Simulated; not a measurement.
Set up this calculation, as the native input.

- Task: projected density of states
- Functional: r2SCAN
- Potentials or basis: built-in PAW
- Cutoff: 500 eV (not typed: the program's choice for these potentials)
- k mesh: 9 × 9 × 9
- Occupations: fermi-dirac, width 0.05 eV
- Spin: collinear spin, ferromagnetic start
- Starting moments: [7.0, 0.0] μB
- Hubbard terms: Gd f U = 1 eV
- Hubbard projectors: ortho-atomic (the default)
- Double counting: fll (the default)

Crystal: GdO.

```
Gd O
1.0
     2.80181    0.00000    0.00000
     0.00000    2.80181    0.00000
     0.00000    0.00000    2.80181
Gd O
1 1
Cartesian
  0.0000 0.0000 0.0000
  1.4009 1.4009 1.4009
```

The cell comes from a database or a generator and needn't be the stable form of this composition.

The input as run:

input.yaml

```yaml
crystal:
  lattice:
    - [2.80181376, 0.0, 0.0]
    - [0.0, 2.80181376, 0.0]
    - [0.0, 0.0, 2.80181376]
  atoms:
    - { symbol: Gd, position: [0.0, 0.0, 0.0], spin: 7.0 }
    - { symbol: O, position: [0.5, 0.5, 0.5] }
hamiltonian:
  xc: r2scan
  pseudopotentials: { kind: paw }
  hubbard: { sites: [{ species: Gd, l: f, u_eff: 1.0 }] }
magnetization:
  spin_polarized: true
kpoints:
  mp_grid: { grid: [9, 9, 9] }
scf:
  occupations: { method: fermi_dirac, width: 0.05 }
  n_extra_bands: 6
output:
  forces: true
  stress: true
  eigenvalues: true
  dos: { projected: true, de: 0.05, nscf_kmesh: { grid: [14, 14, 14] } }
  write_density: true
  write_potential: true
  elf: true
  volumetric_format: npy
```

Potentials or basis: built-in PAW.

The run is started by

```bash
$ dft run input.yaml --threads 2 --pin off --max-ram 5632MiB --backend cpu --events-out ev --progress --plain --runs-dir out
```

It gave:

```
Pressure                             : 50.7 GPa
Band gap on the k mesh               : none (metal or under the smearing width)
Net moment                           : 7.56 μB per cell
Absolute moment                      : 7.59 μB per cell
Site moments                         : Gd +7.14; O +0.00 μB
Density of states at the Fermi level : 0.45 states/eV per cell
```

Caveat: the magnetic or orbital state may not be the lowest; the pressure on the cell as given is tens of GPa; spin-orbit coupling is left out, which moves the levels of the heavy elements; a cell with one magnetic atom can't hold antiferromagnetic order, which such compounds often take; the PAW data sets come from PBE, with cores solved anew for the run's functional, which leaves a small shift of forces and pressure.

Run time: 8.5 s on 2 threads of Arm Neoverse V2, on a shared host, peak memory 0.42 GiB.
